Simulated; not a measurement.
# LiBC3: a trial structure relaxed, part 3 of 4

Where does LiBC3 go from the start given, tetragonal perovskite type (P4mm, No. 99)?

DFT PBE, scalar-relativistic, plane waves, PAW. The steps go on from the part before.

### Step 8. Random kick, then relaxation

Atoms are moved at random (σ = 0.1 Å a coordinate) and the cell is strained at random by about 1.5 %.

input.yaml

```yaml
crystal:
  lattice:
    - [-0.0089969433, 0.0781444765, 3.2833579406]
    - [3.3347008699, -0.052032332, -0.0091127958]
    - [-0.052032332, 3.2734083734, 0.0791507328]
  atoms:
    - { symbol: Li, position: [0.8400312752, -0.0135537182, 0.0016988078] }
    - { symbol: B, position: [0.661097377, 0.5121424785, 0.5218502481] }
    - { symbol: C, position: [0.1889638975, 0.4752793506, 0.4718270521] }
    - { symbol: C, position: [0.4216266329, 1.0018220623, 0.5158744079] }
    - { symbol: C, position: [0.3482808173, 0.5243098269, -0.0112505158] }
basis:
  ecutwfc: 420
kpoints:
  mp_grid: { grid: [8, 8, 8] }
hamiltonian:
  xc: pbe
scf:
  occupations: { method: gaussian, width: 0.1 }
output:
  forces: true
  stress: true
  eigenvalues: true
relax:
  adjacent_minimum: "off"
  f_tol: 0.015
  max_steps: 120
  cell: { stress_tol: 0.15 }
```

Command:

```bash
> dft run input.yaml --threads 1 --pin off --max-ram 2560MiB --backend cpu --events-out ev --progress --plain --runs-dir out
```

The program printed:

```text
Warning: RAYON_NUM_THREADS=1 ignored (pool sized by the plan → 1); use --threads N
Engine: dft, aarch64-unknown-linux-gnu
Pseudopotentials: kind: paw
Pseudopotential: Li, paw, valence charge 3, recommended cutoff 420 eV (normal), Li.paw
Pseudopotential: B, paw, valence charge 3, recommended cutoff 420 eV (normal), B.paw
Pseudopotential: C, paw, valence charge 4, recommended cutoff 420 eV (normal), C.paw
Functional definition: PBE
  parameter kappa = 0.804
  parameter beta = 0.06672455060314922
  exchange = pbe_x(kappa = kappa, mu = beta*pi^2/3)
  correlation = pbe_c(beta = beta)
Crystal: 5 atoms, lattice volume = 35.811 Å³
Basis set: ecut = 420 eV, 715 PW (Γ), exchange–correlation on 48×48×48 points (8 copies of the dense FFT grid, shifted against one another)
Bands: 14, of which v1, the nominal top of the filled ones, is band 9 counted from 1 (8 counted from 0)
Symmetry: 1 space group operations
Space group: P1 (ITA 1), of the structure as read, at distance tolerance 3.3e-5 Å
k-points: 260 of 512 (time reversal used)
Non-local potential: Li, projectors of the file, l = 0: 3, l = 1: 2, l = 2: 1
Non-local potential: B, projectors of the file, l = 0: 2, l = 1: 2, l = 2: 1
Non-local potential: C, projectors of the file, l = 0: 2, l = 1: 2, l = 2: 1
PAW form: soft (Blöchl's): semilocal exchange-correlation on the pseudo side does not see the compensation charge
PAW one-centre angular grid: Li, 110 points (default); XC on 64 Gauss nodes
PAW one-centre angular grid: B, 110 points (default); XC on 64 Gauss nodes
PAW one-centre angular grid: C, 110 points (default); XC on 64 Gauss nodes
Initial density: superposition of atomic densities (neutral atoms: chi_scale 0, normalization atom), corrected by the library's trained network
Initial wavefunctions: pseudopotential atomic-orbital guess
Functional: x = pbe(κ = 0.804, μ = 0.2195149727645171), c = pbe(β = 0.06672455060314922)
SCF iter   1: F=—  HF=-1104.411032 eV  |F-HF|=—  |Δ(HF+E_count)|=         —  Δρ=1.11e-2  dr2=4.44e-2  ethr=1.77e-3  ⟨swp⟩=5.1  Hψ=18321  notcnv=0
preconditioner: auto → none  [metal: Δε(μ)=0.013 eV  Ē_g=11.738 eV  σ=0.100 eV  W_gap=0.07  n_scr=6 (ndim 8)  ℏωp=24.8 eV  f_vac=0.000  D(μ)=1.12/eV (n_scr^D=6)  sad-step TF]
SCF iter   2: F=—  HF=-1104.405860 eV  |F-HF|=—  |Δ(HF+E_count)|=   5.17e-3  Δρ=6.67e-3  dr2=1.80e-2  ethr=2.47e-4  ⟨swp⟩=1.0  Hψ=5720  notcnv=0
SCF iter   3: F=—  HF=-1104.402047 eV  |F-HF|=—  |Δ(HF+E_count)|=   3.81e-3  Δρ=5.27e-4  dr2=1.13e-4  ethr=9.97e-5  ⟨swp⟩=2.2  Hψ=5104  notcnv=0
SCF iter   4: F=—  HF=-1104.402059 eV  |F-HF|=—  |Δ(HF+E_count)|=   1.26e-5  Δρ=2.58e-4  dr2=2.09e-5  ethr=6.30e-7  ⟨swp⟩=2.1  Hψ=5574  notcnv=0
SCF iter   5: F=—  HF=-1104.402042 eV  |F-HF|=—  |Δ(HF+E_count)|=   1.71e-5  Δρ=6.82e-5  dr2=9.66e-7  ethr=1.16e-7  ⟨swp⟩=2.4  Hψ=4957  notcnv=0  defer=7
SCF iter   6: F=-1104.402042 eV  HF=-1104.402042 eV  |F-HF|=1.65e-8  |Δ(HF+E_count)|=   1.67e-8  Δρ=1.64e-5  dr2=6.84e-8  ethr=5.56e-10  ⟨swp⟩=7.4  Hψ=17240  notcnv=0
SCF 1 converged in 6 iterations: F = -1104.402042 eV  dr2 = 6.84e-8
relax step   1: F+E_penalty+E_count = -1104.40204205 eV  Δ(F+E_penalty+E_count) = +0.000e0 eV  max|allowed force component| = 3.748e0 eV/Å  Δτ_max = 0.0000 Å  P = +0.395 GPa  Ω = 35.811 Å³  (6 SCF iters, dr2 threshold 1.00e-7 eV, accepted)
[... from here on, the SCF cycles and remarks between the steps are left out ...]
relax step   2: F+E_penalty+E_count = -1104.94962340 eV  Δ(F+E_penalty+E_count) = -5.476e-1 eV  max|allowed force component| = 2.283e0 eV/Å  Δτ_max = 0.0705 Å  P = -0.395 GPa  Ω = 35.456 Å³  energy of the carried Pulay correction = +1.123e-3 eV  (6 SCF iters, dr2 threshold 5.00e-7 eV, accepted)
relax step   3: F+E_penalty+E_count = -1105.96061765 eV  Δ(F+E_penalty+E_count) = -1.011e0 eV  max|allowed force component| = 2.927e0 eV/Å  Δτ_max = 0.1631 Å  P = +3.651 GPa  Ω = 34.733 Å³  energy of the carried Pulay correction = +3.445e-3 eV  (6 SCF iters, dr2 threshold 5.00e-7 eV, accepted)
relax step   4: F+E_penalty+E_count = -1106.89737683 eV  Δ(F+E_penalty+E_count) = -9.368e-1 eV  max|allowed force component| = 4.598e0 eV/Å  Δτ_max = 0.1839 Å  P = +12.771 GPa  Ω = 34.600 Å³  energy of the carried Pulay correction = +3.876e-3 eV  (6 SCF iters, dr2 threshold 5.00e-7 eV, accepted)
relax step   5: F+E_penalty+E_count = -1107.65980092 eV  Δ(F+E_penalty+E_count) = -7.624e-1 eV  max|allowed force component| = 1.633e0 eV/Å  Δτ_max = 0.1088 Å  P = +10.330 GPa  Ω = 36.145 Å³  energy of the carried Pulay correction = -1.046e-3 eV  (6 SCF iters, dr2 threshold 5.00e-7 eV, accepted)
relax step   6: F+E_penalty+E_count = -1108.04989808 eV  Δ(F+E_penalty+E_count) = -3.901e-1 eV  max|allowed force component| = 1.039e0 eV/Å  Δτ_max = 0.0691 Å  P = +5.421 GPa  Ω = 37.836 Å³  energy of the carried Pulay correction = -6.198e-3 eV  (6 SCF iters, dr2 threshold 5.00e-7 eV, accepted)
relax step   7: F+E_penalty+E_count = -1108.40958690 eV  Δ(F+E_penalty+E_count) = -3.597e-1 eV  max|allowed force component| = 8.268e-1 eV/Å  Δτ_max = 0.0742 Å  P = +4.003 GPa  Ω = 39.034 Å³  energy of the carried Pulay correction = -9.709e-3 eV  (6 SCF iters, dr2 threshold 5.00e-7 eV, accepted)
relax step   8: F+E_penalty+E_count = -1108.72420423 eV  Δ(F+E_penalty+E_count) = -3.146e-1 eV  max|allowed force component| = 8.191e-1 eV/Å  Δτ_max = 0.0709 Å  P = +4.000 GPa  Ω = 39.669 Å³  energy of the carried Pulay correction = -1.152e-2 eV  (6 SCF iters, dr2 threshold 5.00e-7 eV, accepted)
relax step   9: F+E_penalty+E_count = -1109.02926401 eV  Δ(F+E_penalty+E_count) = -3.051e-1 eV  max|allowed force component| = 1.011e0 eV/Å  Δτ_max = 0.0770 Å  P = -2.078 GPa  Ω = 40.689 Å³  energy of the carried Pulay correction = -1.438e-2 eV  (7 SCF iters, dr2 threshold 5.00e-7 eV, accepted)
relax step  10: F+E_penalty+E_count = -1109.46972396 eV  Δ(F+E_penalty+E_count) = -4.405e-1 eV  max|allowed force component| = 1.636e0 eV/Å  Δτ_max = 0.1091 Å  P = -3.816 GPa  Ω = 40.429 Å³  energy of the carried Pulay correction = -1.366e-2 eV  (7 SCF iters, dr2 threshold 5.00e-7 eV, accepted)
relax step  11: F+E_penalty+E_count = -1110.10199365 eV  Δ(F+E_penalty+E_count) = -6.323e-1 eV  max|allowed force component| = 1.616e0 eV/Å  Δτ_max = 0.1278 Å  P = -8.734 GPa  Ω = 39.918 Å³  energy of the carried Pulay correction = -1.223e-2 eV  (7 SCF iters, dr2 threshold 5.00e-7 eV, accepted)
relax step  12: F+E_penalty+E_count = -1110.21327775 eV  Δ(F+E_penalty+E_count) = -1.113e-1 eV  max|allowed force component| = 4.892e0 eV/Å  Δτ_max = 0.1527 Å  P = -0.324 GPa  Ω = 38.046 Å³  energy of the carried Pulay correction = -6.821e-3 eV  (7 SCF iters, dr2 threshold 5.00e-7 eV, accepted)
relax step  13: F+E_penalty+E_count = -1110.50355548 eV  Δ(F+E_penalty+E_count) = -2.903e-1 eV  max|allowed force component| = 8.522e-1 eV/Å  Δτ_max = 0.0952 Å  P = +0.311 GPa  Ω = 36.389 Å³  energy of the carried Pulay correction = -1.804e-3 eV  (6 SCF iters, dr2 threshold 5.00e-7 eV, accepted)
relax step  14: F+E_penalty+E_count = -1110.53304139 eV  Δ(F+E_penalty+E_count) = -2.949e-2 eV  max|allowed force component| = 9.597e-1 eV/Å  Δτ_max = 0.0714 Å  P = +3.457 GPa  Ω = 37.291 Å³  energy of the carried Pulay correction = -4.564e-3 eV  (7 SCF iters, dr2 threshold 5.00e-7 eV, accepted)
relax step  15: F+E_penalty+E_count = -1110.62630518 eV  Δ(F+E_penalty+E_count) = -9.326e-2 eV  max|allowed force component| = 2.732e-1 eV/Å  Δτ_max = 0.0282 Å  P = -0.305 GPa  Ω = 37.384 Å³  energy of the carried Pulay correction = -4.844e-3 eV  (6 SCF iters, dr2 threshold 5.00e-7 eV, accepted)
relax step  16: F+E_penalty+E_count = -1110.67825258 eV  Δ(F+E_penalty+E_count) = -5.195e-2 eV  max|allowed force component| = 3.406e-1 eV/Å  Δτ_max = 0.0803 Å  P = +0.154 GPa  Ω = 36.976 Å³  energy of the carried Pulay correction = -3.609e-3 eV  (6 SCF iters, dr2 threshold 5.00e-7 eV, accepted)
relax step  17: F+E_penalty+E_count = -1110.78377812 eV  Δ(F+E_penalty+E_count) = -1.055e-1 eV  max|allowed force component| = 3.796e-1 eV/Å  Δτ_max = 0.1953 Å  P = +1.130 GPa  Ω = 36.115 Å³  energy of the carried Pulay correction = -9.533e-4 eV  (6 SCF iters, dr2 threshold 5.00e-7 eV, accepted)
relax step  18: F+E_penalty+E_count = -1110.78952852 eV  Δ(F+E_penalty+E_count) = -5.750e-3 eV  max|allowed force component| = 2.251e-1 eV/Å  Δτ_max = 0.1404 Å  P = +0.130 GPa  Ω = 35.876 Å³  energy of the carried Pulay correction = -2.049e-4 eV  (6 SCF iters, dr2 threshold 5.00e-7 eV, accepted)
relax step  19: F+E_penalty+E_count = -1110.76377605 eV  Δ(F+E_penalty+E_count) = +2.575e-2 eV  max|allowed force component| = 8.044e-1 eV/Å  Δτ_max = 0.1364 Å  P = -1.588 GPa  Ω = 36.303 Å³  energy of the carried Pulay correction = -1.538e-3 eV  (6 SCF iters, dr2 threshold 5.00e-7 eV, rejected (line search))
relax step  20: F+E_penalty+E_count = -1110.80875709 eV  Δ(F+E_penalty+E_count) = -1.923e-2 eV  max|allowed force component| = 8.462e-2 eV/Å  Δτ_max = 0.0666 Å  P = -0.948 GPa  Ω = 36.117 Å³  energy of the carried Pulay correction = -9.595e-4 eV  (7 SCF iters, accepted)
relax step  21: F+E_penalty+E_count = -1110.80001847 eV  Δ(F+E_penalty+E_count) = +8.739e-3 eV  max|allowed force component| = 4.212e-1 eV/Å  Δτ_max = 0.0415 Å  P = -0.466 GPa  Ω = 36.046 Å³  energy of the carried Pulay correction = -7.390e-4 eV  (6 SCF iters, dr2 threshold 5.00e-7 eV, rejected (line search))
relax step  22: F+E_penalty+E_count = -1110.81118651 eV  Δ(F+E_penalty+E_count) = -2.429e-3 eV  max|allowed force component| = 5.764e-2 eV/Å  Δτ_max = 0.0180 Å  P = +0.524 GPa  Ω = 35.906 Å³  energy of the carried Pulay correction = -2.980e-4 eV  (7 SCF iters, accepted)
relax step  23: F+E_penalty+E_count = -1110.81130388 eV  Δ(F+E_penalty+E_count) = -1.174e-4 eV  max|allowed force component| = 1.303e-2 eV/Å  Δτ_max = 0.0120 Å  P = -0.155 GPa  Ω = 36.033 Å³  energy of the carried Pulay correction = -6.978e-4 eV  (6 SCF iters, dr2 threshold 5.00e-7 eV, accepted)
relax step  24: F+E_penalty+E_count = -1110.81143264 eV  Δ(F+E_penalty+E_count) = -1.288e-4 eV  max|allowed force component| = 5.105e-3 eV/Å  Δτ_max = 0.0019 Å  P = +0.021 GPa  Ω = 36.005 Å³  energy of the carried Pulay correction = -6.085e-4 eV  (6 SCF iters, dr2 threshold 2.25e-7 eV, accepted)
relax step  25: F+E_penalty+E_count = -1111.32884086 eV  Δ(F+E_penalty+E_count) = -5.174e-1 eV  max|allowed force component| = 2.853e-1 eV/Å  Δτ_max = 0.0000 Å  P = +7.341 GPa  Ω = 36.005 Å³  stress off target by 2.12e1 GPa  SCF on the basis re-selected at this cell (its energy is not comparable with the rows above)  (7 SCF iters)
relax step  26: F+E_penalty+E_count = -1111.41212428 eV  Δ(F+E_penalty+E_count) = -8.328e-2 eV  max|allowed force component| = 1.787e-1 eV/Å  Δτ_max = 0.0118 Å  P = +4.332 GPa  Ω = 36.423 Å³  energy of the carried Pulay correction = -1.285e-3 eV  (6 SCF iters, dr2 threshold 5.00e-7 eV, accepted)
relax step  27: F+E_penalty+E_count = -1111.48618455 eV  Δ(F+E_penalty+E_count) = -7.406e-2 eV  max|allowed force component| = 1.232e-1 eV/Å  Δτ_max = 0.0328 Å  P = +1.666 GPa  Ω = 36.860 Å³  energy of the carried Pulay correction = -2.694e-3 eV  (6 SCF iters, dr2 threshold 5.00e-7 eV, accepted)
relax step  28: F+E_penalty+E_count = -1111.50433136 eV  Δ(F+E_penalty+E_count) = -1.815e-2 eV  max|allowed force component| = 5.791e-2 eV/Å  Δτ_max = 0.0413 Å  P = -0.169 GPa  Ω = 37.093 Å³  energy of the carried Pulay correction = -3.447e-3 eV  (6 SCF iters, dr2 threshold 5.00e-7 eV, accepted)
relax step  29: F+E_penalty+E_count = -1111.50480225 eV  Δ(F+E_penalty+E_count) = -4.709e-4 eV  max|allowed force component| = 2.675e-2 eV/Å  Δτ_max = 0.0036 Å  P = -0.113 GPa  Ω = 37.103 Å³  energy of the carried Pulay correction = -3.471e-3 eV  (6 SCF iters, dr2 threshold 5.00e-7 eV, accepted)
relax step  30: F+E_penalty+E_count = -1111.50494547 eV  Δ(F+E_penalty+E_count) = -1.432e-4 eV  max|allowed force component| = 1.595e-2 eV/Å  Δτ_max = 0.0013 Å  P = -0.035 GPa  Ω = 37.079 Å³  energy of the carried Pulay correction = -3.399e-3 eV  (6 SCF iters, dr2 threshold 1.50e-7 eV, accepted)
relax step  31: F+E_penalty+E_count = -1111.50495285 eV  Δ(F+E_penalty+E_count) = -7.379e-6 eV  max|allowed force component| = 1.900e-2 eV/Å  Δτ_max = 0.0036 Å  P = +0.062 GPa  Ω = 37.077 Å³  energy of the carried Pulay correction = -3.394e-3 eV  (6 SCF iters, dr2 threshold 1.59e-8 eV, accepted)
relax step  32: F+E_penalty+E_count = -1111.50494443 eV  Δ(F+E_penalty+E_count) = +8.419e-6 eV  max|allowed force component| = 3.690e-3 eV/Å  Δτ_max = 0.0017 Å  P = +0.003 GPa  Ω = 37.089 Å³  energy of the carried Pulay correction = -3.430e-3 eV  (6 SCF iters, dr2 threshold 2.26e-8 eV, accepted)
relax step  33: F+E_penalty+E_count = -1111.51400476 eV  Δ(F+E_penalty+E_count) = -9.060e-3 eV  max|allowed force component| = 4.289e-3 eV/Å  Δτ_max = 0.0000 Å  P = +0.293 GPa  Ω = 37.089 Å³  stress off target by 8.06e-1 GPa  SCF on the basis re-selected at this cell (its energy is not comparable with the rows above)  (6 SCF iters)
relax step  34: F+E_penalty+E_count = -1111.51408936 eV  Δ(F+E_penalty+E_count) = -8.460e-5 eV  max|allowed force component| = 1.346e-2 eV/Å  Δτ_max = 0.0034 Å  P = -0.017 GPa  Ω = 37.138 Å³  energy of the carried Pulay correction = -1.594e-4 eV  (6 SCF iters, dr2 threshold 5.00e-7 eV, accepted)
relax step  35: F+E_penalty+E_count = -1111.51424009 eV  Δ(F+E_penalty+E_count) = -1.507e-4 eV  max|allowed force component| = 1.346e-2 eV/Å  Δτ_max = 0.0000 Å  P = -0.015 GPa  Ω = 37.138 Å³  stress off target by 7.94e-2 GPa  SCF on the basis re-selected at this cell (its energy is not comparable with the rows above)  (7 SCF iters)
basis re-selected at this cell: Δ(F+E_penalty+E_count) = -1.507e-4 eV, ΔP = +0.002 GPa vs the last step (what re-selecting the basis moved, of the pressure what is left beyond the Pulay correction that the steps carried, after the strain that the cell walked since its last selection, with what the two solves' SCF thresholds leave and, on support functions, any second-order correction that the steps lacked; it is no measure of the basis error at this ecutwfc). This SCF's stress stands 7.94e-2 GPa from its target on what of the cell is left free (relax.cell.stress_tol is 1.50e-1 GPa) and its largest allowed force component is 1.35e-2 eV/Å (relax.f_tol is 1.50e-2 eV/Å): within both
SCF converged after 7 iterations
Free energy (F): -1111.514240 eV
Harris-Foulkes:  -1111.514240 eV  (|F-HF|=2.27e-13)
Internal energy: -1111.514200 eV  (E = F + TS)
E sigma→0 (E₀):  -1111.514220 eV
Entropy (-TS):   -0.000040 eV (-0.008 meV/atom)
Fermi energy:    8.834842 eV
--- Per-component energies (eV) ---
  E_band       = -61.876497
  E_kinetic    = 344.011541
  E_local      = -436.793627  (includes V_loc(G=0)·N_el)
  E_nonlocal   = 58.743526
  E_hartree    = 119.459821
  E_xc         = -187.890792
  E_vxc        = -231.800022  (∫ρ·V_xc dr)
  E_paw        = -397.022555  (= ΣΔE_a)
  E_vpaw       = -34.957592  (= ΣTr[D̂ρ^β])
  E_aug_tail   = 0.000036  (compensation charges beyond the density's cutoff)
  E_ewald      = -612.022149
  E_smearing   = -0.000040  (= −TS)
  E_closure    = -0.000000  (closes the sum)
  Σ components = -1111.514240   (vs F -1111.514240, Δ=0.00e0)
--- Forces (eV/Å), atoms counted from 1 ---
  atom   1  Li    -0.00015914     0.00115761    -0.00026353
  atom   2  B     -0.00487143     0.00873892    -0.01346300
  atom   3  C      0.00418907    -0.00236704     0.00106957
  atom   4  C     -0.00035994     0.00034771     0.00009185
  atom   5  C      0.00120118    -0.00787720     0.01256505
  max |Σ_I F_I| component: 2.63e-7 eV/Å
--- Stress (GPa, compression-positive) ---
        0.000077       0.031150      -0.015866
        0.031156      -0.007982       0.042556
       -0.015866       0.042560      -0.035974
  P = ⅓ Tr σ = -0.0146 GPa (-0.146 kbar)
--- Band table (eV; the first three rows and the last of 260) ---
  k-point 0: bands = ["-37.1274", "-9.4288", "-3.4277", "-0.9600", "1.4744", "2.9715", "4.4749", "5.1116", "6.6558", "9.9118", "13.0730", "15.7428", "17.2456", "17.8099"]
  k-point 1: bands = ["-37.1272", "-9.3104", "-4.0604", "-0.4900", "1.2083", "3.3402", "4.5605", "5.2640", "6.6081", "9.9034", "13.5292", "15.4988", "16.9254", "17.6696"]
  k-point 2: bands = ["-37.1267", "-8.9604", "-5.2108", "0.0025", "1.0107", "3.8251", "4.8136", "5.7809", "6.5854", "9.9541", "14.2118", "15.0807", "16.4821", "17.3957"]
  k-point 259: bands = ["-37.1152", "-6.9152", "-6.1500", "-0.7030", "1.2163", "1.4378", "3.5916", "5.2272", "6.9986", "9.8365", "12.6040", "14.5228", "16.0316", "18.6154"]
--- Relaxed structure (32 steps of the walk, 30 accepted, 3 SCFs on fresh bases) ---
  F+E_penalty+E_count = -1111.51424009 eV   max|allowed force component| = 1.346e-2 eV/Å   (the final SCF, on the basis selected at the relaxed cell)
  cell:  # Å, volume = 37.1379 Å³
    - [0.7990758878655124, 0.9356511166381131, 3.932097457768618]
    - [2.857768256419048, 0.2828439926678166, 0.7869294416322448]
    - [0.31240225498216695, 3.7258720088738095, 0.927121933070811]
  atoms:
    - { symbol: Li, position: [0.9069327816073787, 0.08423488440461724, 0.0421200360092063] }
    - { symbol: B, position: [0.6555565872235676, 0.516387531430456, 0.5778313843265042] }
    - { symbol: C, position: [0.13859685855631385, 0.35074890707743195, 0.35605727529251957] }
    - { symbol: C, position: [0.4019874991592193, 1.2102814099451247, 0.5741423656209502] }
    - { symbol: C, position: [0.35692627335352084, 0.3383472672423709, -0.05015106114918006] }
```

Wall time 10 min (1 thread of Arm Neoverse V1, shared host); peak memory 0.47 GiB.

Relaxation path:

```
step  E - E(step 1) (eV/cell)  largest force component (eV/Å)  pressure (GPa)  volume (Å³)
   1                   0.0000                          3.7480            0.40        35.81
   2                  -0.5476                          2.2834           -0.39        35.46
   3                  -1.5586                          2.9273            3.65        34.73
   4                  -2.4953                          4.5978           12.77        34.60
   5                  -3.2578                          1.6329           10.33        36.14
   6                  -3.6479                          1.0388            5.42        37.84
   7                  -4.0075                          0.8268            4.00        39.03
   8                  -4.3222                          0.8191            4.00        39.67
   9                  -4.6272                          1.0108           -2.08        40.69
  10                  -5.0677                          1.6356           -3.82        40.43
  11                  -5.7000                          1.6160           -8.73        39.92
  12                  -5.8112                          4.8923           -0.32        38.05
  13                  -6.1015                          0.8522            0.31        36.39
  14                  -6.1310                          0.9597            3.46        37.29
  15                  -6.2243                          0.2732           -0.30        37.38
  16                  -6.2762                          0.3406            0.15        36.98
  17                  -6.3817                          0.3796            1.13        36.12
  18                  -6.3875                          0.2251            0.13        35.88
  19                  -6.3617                          0.8044           -1.59        36.30
  20                  -6.4067                          0.0846           -0.95        36.12
  21                  -6.3980                          0.4212           -0.47        36.05
  22                  -6.4091                          0.0576            0.52        35.91
  23                  -6.4093                          0.0130           -0.15        36.03
  24                  -6.4094                          0.0051            0.02        36.00
  25                  -6.9268                          0.2853            7.34        36.00
  26                  -7.0101                          0.1787            4.33        36.42
  27                  -7.0841                          0.1232            1.67        36.86
  28                  -7.1023                          0.0579           -0.17        37.09
  29                  -7.1028                          0.0268           -0.11        37.10
  30                  -7.1029                          0.0160           -0.04        37.08
  31                  -7.1029                          0.0190            0.06        37.08
  32                  -7.1029                          0.0037            0.00        37.09
  33                  -7.1120                          0.0043            0.29        37.09
  34                  -7.1120                          0.0135           -0.02        37.14
  35                  -7.1122                          0.0135           -0.01        37.14
```

Step 1 is the start. Steps 25, 33, 35 each repeat the geometry before them on a plane-wave basis chosen anew, so the energy can jump there without any move. Steps 19, 21 were tried and not accepted.

|  | before | after | change |
| --- | --- | --- | --- |
| a (Å) | 3.284 | 4.120 | +25.4 % |
| b (Å) | 3.335 | 2.978 | -10.7 % |
| c (Å) | 3.275 | 3.852 | +17.6 % |
| α (°) | 91.81 | 76.51 | -16.7 % |
| β (°) | 87.25 | 62.29 | -28.6 % |
| γ (°) | 90.33 | 62.62 | -30.7 % |
| volume (Å³/atom) | 7.16 | 7.43 | +3.7 % |
| shortest distance (Å) | 1.571 | 1.395 | -11.2 % |
| space group (0.01 Å) | P1 | P1 | same |

Against the unmoved cell on the same mesh the energy changed by -1404.2 meV/atom and the volume by +5.4 %; the space group found is P1 at a tolerance of 0.1 Å. It fell into a lower structure: the start was a saddle or a shallow minimum. That structure is relaxed properly next.

(Part 3 of 4 ends here.)
